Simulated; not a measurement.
# 64-atom supercell of zincblende BN with displaced atoms

Aim: forces and frontier levels of a cell whose atoms are off their sites, by PBEsol and HSE06.

Program: an electronic-structure code, PAW, plane waves. These are calculated values, not measurements.

### Step 1. The system as built

64 atoms (32 B, 32 N); a = 7.212 Å, b = 7.212 Å, c = 7.212 Å, α = 90.00°, β = 90.00°, γ = 90.00°. All atoms were shaken off their sites by about 0.15 Å along each axis.

Steps to follow: (2) PBEsol single point at the single k point (¼, ¼, ¼), on 1 × NVIDIA H100 80GB HBM3 with 2 threads of AMD EPYC 7R13; (3) HSE06 single point at the single k point (¼, ¼, ¼), on 1 × NVIDIA H100 80GB HBM3 with 2 threads of AMD EPYC 7R13.

### Step 2. Single point with PBEsol

in.yaml reads:

```yaml
crystal:
  lattice:
    - [7.211591, 0.000000, 0.000000]
    - [0.000000, 7.211591, 0.000000]
    - [0.000000, 0.000000, 7.211591]
  atoms:
    - { symbol: B, position: [0.997078, 0.018003, 0.010254] }
    - { symbol: B, position: [0.987550, 0.027390, 0.490429] }
    - { symbol: B, position: [0.019962, 0.530397, 0.990286] }
    - { symbol: B, position: [0.018387, 0.497355, 0.535353] }
    - { symbol: B, position: [0.510239, 0.996238, 0.001463] }
    - { symbol: B, position: [0.518335, 0.000995, 0.473489] }
    - { symbol: B, position: [0.519305, 0.463386, 0.011158] }
    - { symbol: B, position: [0.549849, 0.539318, 0.530769] }
    - { symbol: B, position: [0.242490, 0.246410, 0.035455] }
    - { symbol: B, position: [0.226815, 0.262149, 0.521482] }
    - { symbol: B, position: [0.234338, 0.745180, 0.025545] }
    - { symbol: B, position: [0.234245, 0.721708, 0.487657] }
    - { symbol: B, position: [0.763745, 0.257760, 0.978659] }
    - { symbol: B, position: [0.739679, 0.246405, 0.494981] }
    - { symbol: B, position: [0.764999, 0.732142, 0.971184] }
    - { symbol: B, position: [0.764443, 0.721203, 0.507198] }
    - { symbol: B, position: [0.238564, 0.015082, 0.285949] }
    - { symbol: B, position: [0.256440, 0.014530, 0.776604] }
    - { symbol: B, position: [0.258167, 0.481167, 0.284813] }
    - { symbol: B, position: [0.260656, 0.515298, 0.755221] }
    - { symbol: B, position: [0.776990, 0.041632, 0.230313] }
    - { symbol: B, position: [0.765230, 0.027198, 0.713725] }
    - { symbol: B, position: [0.750002, 0.515898, 0.263511] }
    - { symbol: B, position: [0.769052, 0.509668, 0.726165] }
    - { symbol: B, position: [0.010316, 0.263330, 0.265003] }
    - { symbol: B, position: [0.007612, 0.246769, 0.771928] }
    - { symbol: B, position: [0.012699, 0.791965, 0.271466] }
    - { symbol: B, position: [0.009894, 0.744841, 0.745769] }
    - { symbol: B, position: [0.500173, 0.227697, 0.271167] }
    - { symbol: B, position: [0.508231, 0.257535, 0.789170] }
    - { symbol: B, position: [0.527538, 0.760525, 0.265198] }
    - { symbol: B, position: [0.520868, 0.777412, 0.747355] }
    - { symbol: N, position: [0.115489, 0.118979, 0.134548] }
    - { symbol: N, position: [0.156101, 0.147831, 0.652120] }
    - { symbol: N, position: [0.168297, 0.645906, 0.081337] }
    - { symbol: N, position: [0.138822, 0.597905, 0.642154] }
    - { symbol: N, position: [0.622836, 0.080310, 0.117387] }
    - { symbol: N, position: [0.641522, 0.129962, 0.635842] }
    - { symbol: N, position: [0.656220, 0.618096, 0.130018] }
    - { symbol: N, position: [0.650898, 0.622071, 0.614386] }
    - { symbol: N, position: [0.416679, 0.398024, 0.159094] }
    - { symbol: N, position: [0.390380, 0.370245, 0.644059] }
    - { symbol: N, position: [0.382102, 0.844022, 0.121006] }
    - { symbol: N, position: [0.333303, 0.858938, 0.599415] }
    - { symbol: N, position: [0.866310, 0.349246, 0.125907] }
    - { symbol: N, position: [0.874330, 0.385402, 0.636868] }
    - { symbol: N, position: [0.865924, 0.861614, 0.117606] }
    - { symbol: N, position: [0.881596, 0.876506, 0.614616] }
    - { symbol: N, position: [0.366549, 0.117144, 0.343752] }
    - { symbol: N, position: [0.356262, 0.089091, 0.852643] }
    - { symbol: N, position: [0.379246, 0.642622, 0.359690] }
    - { symbol: N, position: [0.400747, 0.638863, 0.915659] }
    - { symbol: N, position: [0.873963, 0.156619, 0.439987] }
    - { symbol: N, position: [0.877211, 0.134644, 0.834743] }
    - { symbol: N, position: [0.893912, 0.629170, 0.372339] }
    - { symbol: N, position: [0.858840, 0.625487, 0.885283] }
    - { symbol: N, position: [0.119880, 0.381165, 0.347193] }
    - { symbol: N, position: [0.144251, 0.383319, 0.871966] }
    - { symbol: N, position: [0.114499, 0.889794, 0.406565] }
    - { symbol: N, position: [0.133440, 0.865313, 0.898248] }
    - { symbol: N, position: [0.632921, 0.376368, 0.343339] }
    - { symbol: N, position: [0.640759, 0.408120, 0.850606] }
    - { symbol: N, position: [0.638577, 0.878896, 0.327781] }
    - { symbol: N, position: [0.614825, 0.858383, 0.902159] }
  symmetry: { detect: false }
kpoints:
  mp_grid: { grid: [1, 1, 1], shift: [0.25, 0.25, 0.25] }
hamiltonian:
  xc: pbesol
scf:
  occupations: { method: fermi_dirac, width: 0.01 }
output:
  forces: true
  eigenvalues: true
  stress: true
  populations: true
  eigenstates: { kpoints: [[0.25, 0.25, 0.25]], e_range: [-6.0, 6.0], localisation: true }
```

On the command line:

```
$ dft run in.yaml --threads 2 --pin off --max-ram 30400MiB --runs-dir r --events-out ev --progress --plain --backend cuda --devices 0, --max-vram 18GiB
```

The log of the run:

```text
Pseudopotentials: kind: paw
Functional definition: PBEsol
  exchange = pbesol_x
  correlation = pbesol_c
Crystal: 64 atoms, lattice volume = 375.054 Å³
Basis set: ecut = 420 eV, 7249 PW (Γ), exchange–correlation on 100×100×100 points (8 copies of the dense FFT grid, shifted against one another)
Bands: 192, of which v1, the nominal top of the filled ones, is band 128 counted from 1 (127 counted from 0)
Symmetry: 1 space group operations
k-points: 1
Non-local potential: B, projectors of the file, l = 0: 2, l = 1: 2, l = 2: 1
Non-local potential: N, projectors of the file, l = 0: 2, l = 1: 2, l = 2: 1
PAW form: soft (Blöchl's): semilocal exchange-correlation on the pseudo side does not see the compensation charge
PAW frozen core: B, regenerated for the run's functional, and the local potential with it (the file was generated under x = pbe(κ = 0.804, μ = 0.2195149727645171), c = pbe(β = 0.06672455060314922))
PAW frozen core: N, regenerated for the run's functional, and the local potential with it (the file was generated under x = pbe(κ = 0.804, μ = 0.2195149727645171), c = pbe(β = 0.06672455060314922))
PAW one-centre angular grid: B, 110 points (default); XC on 64 Gauss nodes
PAW one-centre angular grid: N, 110 points (default); XC on 64 Gauss nodes
Initial density: superposition of atomic densities (neutral atoms: chi_scale 0, normalization atom), corrected by the library's trained network
Initial wavefunctions: pseudopotential atomic-orbital guess
Functional: x = pbesol(κ = 0.804, μ = 0.12345679012345678), c = pbesol(β = 0.046)
SCF iter   1: F=—  HF=-16998.037562 eV  |F-HF|=—  |Δ(HF+E_count)|=         —  Δρ=1.66e-2  dr2=1.38e0  ethr=1.77e-3  ⟨swp⟩=6.0  Hψ=800  notcnv=0  defer=53
preconditioner: auto → Resta (q_TF=auto, 2.560 Å⁻¹)  ε∞=4.6  [insulator: Δε(μ)=1.635 eV  Ē_g=16.133 eV  σ=0.010 eV  W_gap=1.00  n_scr=92 (ndim 8)  ℏωp=30.7 eV  f_vac=0.000  D(μ)=0.00/eV (n_scr^D=0)  ε∞_Penn≈4.6]
SCF iter   2: F=—  HF=-16997.776530 eV  |F-HF|=—  |Δ(HF+E_count)|=   2.61e-1  Δρ=7.82e-3  dr2=3.98e-1  ethr=5.40e-4  ⟨swp⟩=2.0  Hψ=223  notcnv=0  defer=59
SCF iter   3: F=—  HF=-16997.670848 eV  |F-HF|=—  |Δ(HF+E_count)|=   1.06e-1  Δρ=1.49e-3  dr2=1.95e-2  ethr=1.55e-4  ⟨swp⟩=2.0  Hψ=210  notcnv=0  defer=60
SCF iter   4: F=—  HF=-16997.665530 eV  |F-HF|=—  |Δ(HF+E_count)|=   5.32e-3  Δρ=3.22e-4  dr2=5.19e-4  ethr=7.63e-6  ⟨swp⟩=3.0  Hψ=322  notcnv=0  defer=60
SCF iter   5: F=—  HF=-16997.664976 eV  |F-HF|=—  |Δ(HF+E_count)|=   5.53e-4  Δρ=6.58e-5  dr2=1.75e-5  ethr=2.03e-7  ⟨swp⟩=2.0  Hψ=204  notcnv=0  defer=60
SCF iter   6: F=—  HF=-16997.664970 eV  |F-HF|=—  |Δ(HF+E_count)|=   6.22e-6  Δρ=1.64e-5  dr2=1.12e-6  ethr=6.84e-9  ⟨swp⟩=2.0  Hψ=248  notcnv=0  defer=60
SCF iter   7: F=-16997.664970 eV  HF=-16997.664970 eV  |F-HF|=3.47e-8  |Δ(HF+E_count)|=   2.66e-7  Δρ=3.51e-6  dr2=5.53e-8  ethr=3.91e-11  ⟨swp⟩=14.0  Hψ=1174  notcnv=0
SCF 1 converged in 7 iterations: F = -16997.664970 eV  dr2 = 5.53e-8
NSCF: frozen V_eff on 1 k-points
SCF converged after 7 iterations
Free energy (F): -16997.664970 eV
Harris-Foulkes:  -16997.664970 eV  (|F-HF|=3.47e-8)
Internal energy: -16997.664970 eV  (E = F + TS)
E sigma→0 (E₀):  -16997.664970 eV
Fermi energy:    13.779534 eV
--- Per-component energies (eV) ---
  E_band       = 828.677002
  E_kinetic    = 6023.464530
  E_local      = -6169.183245  (includes V_loc(G=0)·N_el)
  E_nonlocal   = 1890.832419
  E_hartree    = 1773.308662
  E_xc         = -2979.658325
  E_vxc        = -3719.198972  (∫ρ·V_xc dr)
  E_paw        = -6372.946218  (= ΣΔE_a)
  E_vpaw       = -743.857482  (= ΣTr[D̂ρ^β])
  E_aug_tail   = 0.003164  (compensation charges beyond the density's cutoff)
  E_ewald      = -11164.855868
  E_core_change = 1.369912  (= ΣΔE_core)
  E_smearing   = -0.000000  (= −TS)
  E_closure    = 0.000000  (closes the sum)
  Σ components = -16997.664970   (vs F -16997.664970, Δ=0.00e0)
--- Forces (eV/Å), atoms counted from 1 ---
  atom   1  B     -0.67108739    -6.27505656    -3.42406695
  atom   2  B      4.57773576    -7.56350360     7.29244422
  atom   3  B      0.50938612    -3.01480057     0.76064742
  atom   4  B     -5.00491411    -1.92409181    -5.84348664
  atom   5  B     -6.57395186    -6.81129400    -2.11773746
  atom   6  B     -3.00015923    -1.90631421     0.98531014
  atom   7  B      0.99482551    10.44268972    -1.52272315
  atom   8  B    -22.76339591   -18.30163854   -16.53484690
  atom   9  B      1.29184777     2.27723079    -4.03193425
  atom  10  B      6.53430067     1.60925615    -1.35123819
  atom  11  B     38.85620459    51.19796466   -29.82710239
  atom  12  B      3.03536655     3.85657453     2.11726588
  atom  13  B     -0.68498947     0.02064296    -0.26857101
  atom  14  B     -7.43526777     9.65565564     4.58548522
  atom  15  B    -11.48262966    10.84270706    13.58297092
  atom  16  B      5.28440026     8.45628728    -5.72146446
  atom  17  B     -4.40518838    -8.55788868    -7.08055438
  atom  18  B    -25.88355299   -21.76248071   -21.10841675
  atom  19  B      8.76254525     6.63651886    -7.33313910
  atom  20  B      7.11068599    -4.77680010     5.70325524
  atom  21  B     -2.40467930    -7.65579644     0.64651300
  atom  22  B      3.83012163    -8.16295674     5.10824762
  atom  23  B      3.26511678    -2.66259666    -3.35307782
  atom  24  B     -1.81326066     0.46277033     7.01462669
  atom  25  B     -6.98934008    -3.99461638    -5.40238058
  atom  26  B      5.10869201     5.92094562    -4.79706038
  atom  27  B     -4.51744286    -4.73248578    -4.35381780
  atom  28  B     -0.09361882     2.93238127     2.60270265
  atom  29  B      2.38912139     5.36299874    -5.68595853
  atom  30  B     -2.03279970    -0.98227171    -6.76433194
  atom  31  B     -8.44572662    -7.16101791    -9.85113237
  atom  32  B     -5.27428963    -3.22756045     1.92401538
  atom  33  N      1.15403891     2.31229621     2.69361372
  atom  34  N     -7.56377531    -2.36959768    -2.38199025
  atom  35  N    -42.57661764   -56.27627696    36.27868098
  atom  36  N     -2.93414984     7.35164755    -4.01426439
  atom  37  N      2.75306295    12.62699105     1.88890254
  atom  38  N     -9.41676811     2.84083139    -5.54901996
  atom  39  N     -2.52853488     0.90393481    -1.08008202
  atom  40  N     11.23098064    13.86747435    14.51125598
  atom  41  N     -7.39057306    -8.77556249    -1.43499652
  atom  42  N     -0.10147754     3.10675593    -2.16003501
  atom  43  N      0.70228388     7.00302123     3.42720122
  atom  44  N      8.93330898     2.59424619     4.46463826
  atom  45  N      3.42572563     2.42476420     0.52448271
  atom  46  N      4.93574448    -2.03157222    -3.28070785
  atom  47  N      6.31862222     6.28013543     1.55365283
  atom  48  N     -0.74693781    -0.80831812     1.69336676
  atom  49  N      6.32411123     4.49543100    10.06437710
  atom  50  N     32.27698756    23.11644827    26.18726970
  atom  51  N     -1.45855998    -3.51719943     5.85073266
  atom  52  N     -0.62841934    -4.41131511    -8.66664758
  atom  53  N      7.38263702    -3.72191764   -15.13361992
  atom  54  N     -1.40310842    -3.15042157    10.06336679
  atom  55  N      0.53399208    -0.66158161     2.62950366
  atom  56  N     13.98441451    -8.60390276   -12.16013928
  atom  57  N      1.30841646     1.00733757    10.85712290
  atom  58  N     -3.23467457    -1.08156674     5.01376921
  atom  59  N      0.87353928     1.42466212    -4.48701384
  atom  60  N     -3.30601011     4.78717382    -5.56802119
  atom  61  N      0.98385083    -2.78339254    10.44277139
  atom  62  N     -1.89851138    -7.94283707     5.96950317
  atom  63  N      5.51377314     7.58102959    13.16527414
  atom  64  N      4.47847362     2.20986438    -7.31338491
  max |Σ_I F_I| component: 9.87e-5 eV/Å
--- Stress (GPa, compression-positive) ---
       61.013171      17.727142      -1.104170
       17.727119      56.173080       0.591232
       -1.104175       0.591247      39.163013
  P = ⅓ Tr σ = 52.1164 GPa (521.164 kbar)
--- Band table (eV) ---
  k-point 0: bands = ["-10.0076", "-9.2804", "-8.6597", "-8.3925", "-7.9938", "-7.5921", "-7.3755", "-7.0326", "-6.8620", "-6.7611", "-6.4090", "-6.2261", "-5.9931", "-5.9174", "-5.7947", "-5.5307", "-5.2332", "-4.9719", "-4.8352", "-4.7050", "-4.5013", "-4.4177", "-4.1201", "-3.9379", "-3.7462", "-3.5210", "-3.2955", "-3.0459", "-2.9289", "-2.6293", "-2.1201", "-1.2881", "-0.2085", "0.1054", "0.3805", "0.7134", "0.9450", "0.9893", "1.0917", "1.3248", "1.5072", "1.6796", "1.8408", "2.0274", "2.1262", "2.2853", "2.3628", "2.5472", "2.6458", "2.7512", "2.8624", "2.9184", "3.0841", "3.1783", "3.4087", "3.5438", "3.6326", "3.8023", "3.8477", "3.9915", "4.0300", "4.1897", "4.3174", "4.3967", "4.4774", "4.5641", "4.6755", "4.8151", "4.8962", "4.9904", "5.0634", "5.2137", "5.3333", "5.4090", "5.4921", "5.6290", "5.7836", "5.8943", "5.9710", "6.0240", "6.1781", "6.1960", "6.3193", "6.4084", "6.5047", "6.6607", "6.7702", "6.8778", "7.0219", "7.1451", "7.2479", "7.3707", "7.4209", "7.5637", "7.6241", "7.7170", "7.8599", "8.0283", "8.1056", "8.1905", "8.3095", "8.3954", "8.4618", "8.6268", "8.6766", "8.7709", "8.9261", "8.9734", "9.0651", "9.3046", "9.5077", "9.5976", "9.7173", "9.7939", "9.9781", "10.1100", "10.3557", "10.4338", "10.5269", "10.7275", "10.9221", "11.1824", "11.5838", "11.8207", "11.9877", "12.2491", "12.5773", "13.1205", "14.4386", "14.8636", "15.4231", "15.5242", "15.8931", "16.1611", "16.2102", "16.4518", "16.6148", "16.7715", "16.8664", "17.0832", "17.1722", "17.3204", "17.6128", "17.7032", "17.9822", "18.0800", "18.1309", "18.2773", "18.4061", "18.5050", "18.5641", "18.7067", "18.7515", "18.9611", "19.0157", "19.0845", "19.2011", "19.3052", "19.4126", "19.4880", "19.5731", "19.7285", "19.8183", "19.9790", "20.0298", "20.1500", "20.2523", "20.3347", "20.5116", "20.6306", "20.7110", "20.8046", "20.9020", "20.9678", "21.0002", "21.1943", "21.3431", "21.3947", "21.4551", "21.6095", "21.7054", "21.8430", "21.9161", "21.9886", "22.0968", "22.1543", "22.3386", "22.4022", "22.4523", "22.5591", "22.7342", "22.8243"]
--- Löwdin populations: 64 sites ---
  site symbol       q [e]
     0      B      2.6943
     1      B      2.6845
     2      B      2.6296
     3      B      2.6676
     4      B      2.7369
     5      B      2.6706
     6      B      2.7288
     7      B      2.6087
     8      B      2.6527
     9      B      2.6704
    10      B      2.8168
    11      B      2.6881
    12      B      2.7029
    13      B      2.7159
    14      B      2.7169
    15      B      2.6651
    16      B      2.7296
    17      B      2.7357
    18      B      2.6447
    19      B      2.7646
    20      B      2.6412
    21      B      2.6945
    22      B      2.7312
    23      B      2.6874
    24      B      2.6905
    25      B      2.6974
    26      B      2.6657
    27      B      2.6613
    28      B      2.6920
    29      B      2.6660
    30      B      2.7508
    31      B      2.6910
    32      N      5.2506
    33      N      5.2703
    34      N      5.2691
    35      N      5.2383
    36      N      5.2423
    37      N      5.2571
    38      N      5.2766
    39      N      5.2843
    40      N      5.2021
    41      N      5.2909
    42      N      5.2837
    43      N      5.3157
    44      N      5.3427
    45      N      5.3014
    46      N      5.2459
    47      N      5.2771
    48      N      5.2638
    49      N      5.2591
    50      N      5.2559
    51      N      5.3001
    52      N      5.2449
    53      N      5.2498
    54      N      5.2829
    55      N      5.2511
    56      N      5.2637
    57      N      5.2629
    58      N      5.2440
    59      N      5.2706
    60      N      5.2809
    61      N      5.2361
    62      N      5.2730
    63      N      5.2571
  spilling = 0.004932 (of n_electrons = 256.000000)
```

It took 21 s on 1 × NVIDIA H100 80GB HBM3 with 2 threads of AMD EPYC 7R13, shared host; peak host memory 1.1 GiB.

Top filled level 13.120 eV, lowest empty level 14.439 eV: 1.32 eV apart at the single k point (¼, ¼, ¼).

Frontier states and how far they spread:

| level (eV) | spin | filling | atoms sharing it | main element | its share | largest atom |
| --- | --- | --- | --- | --- | --- | --- |
| -0.54 | both | 2.00 | 12.8 | N | 0.74 | N52 (0.19) |
| 0.00 | both | 2.00 | 10.1 | N | 0.73 | N52 (0.23) |
| 1.32 | both | 0.00 | 23.7 | B | 0.61 | B21 (0.16) |
| 1.74 | both | 0.00 | 47.3 | B | 0.60 | – |

Forces on the displaced atoms, rms: B 17.99, N 19.33 eV/Å; the largest is 79.35 eV/Å.

[end of part 1 of 2]
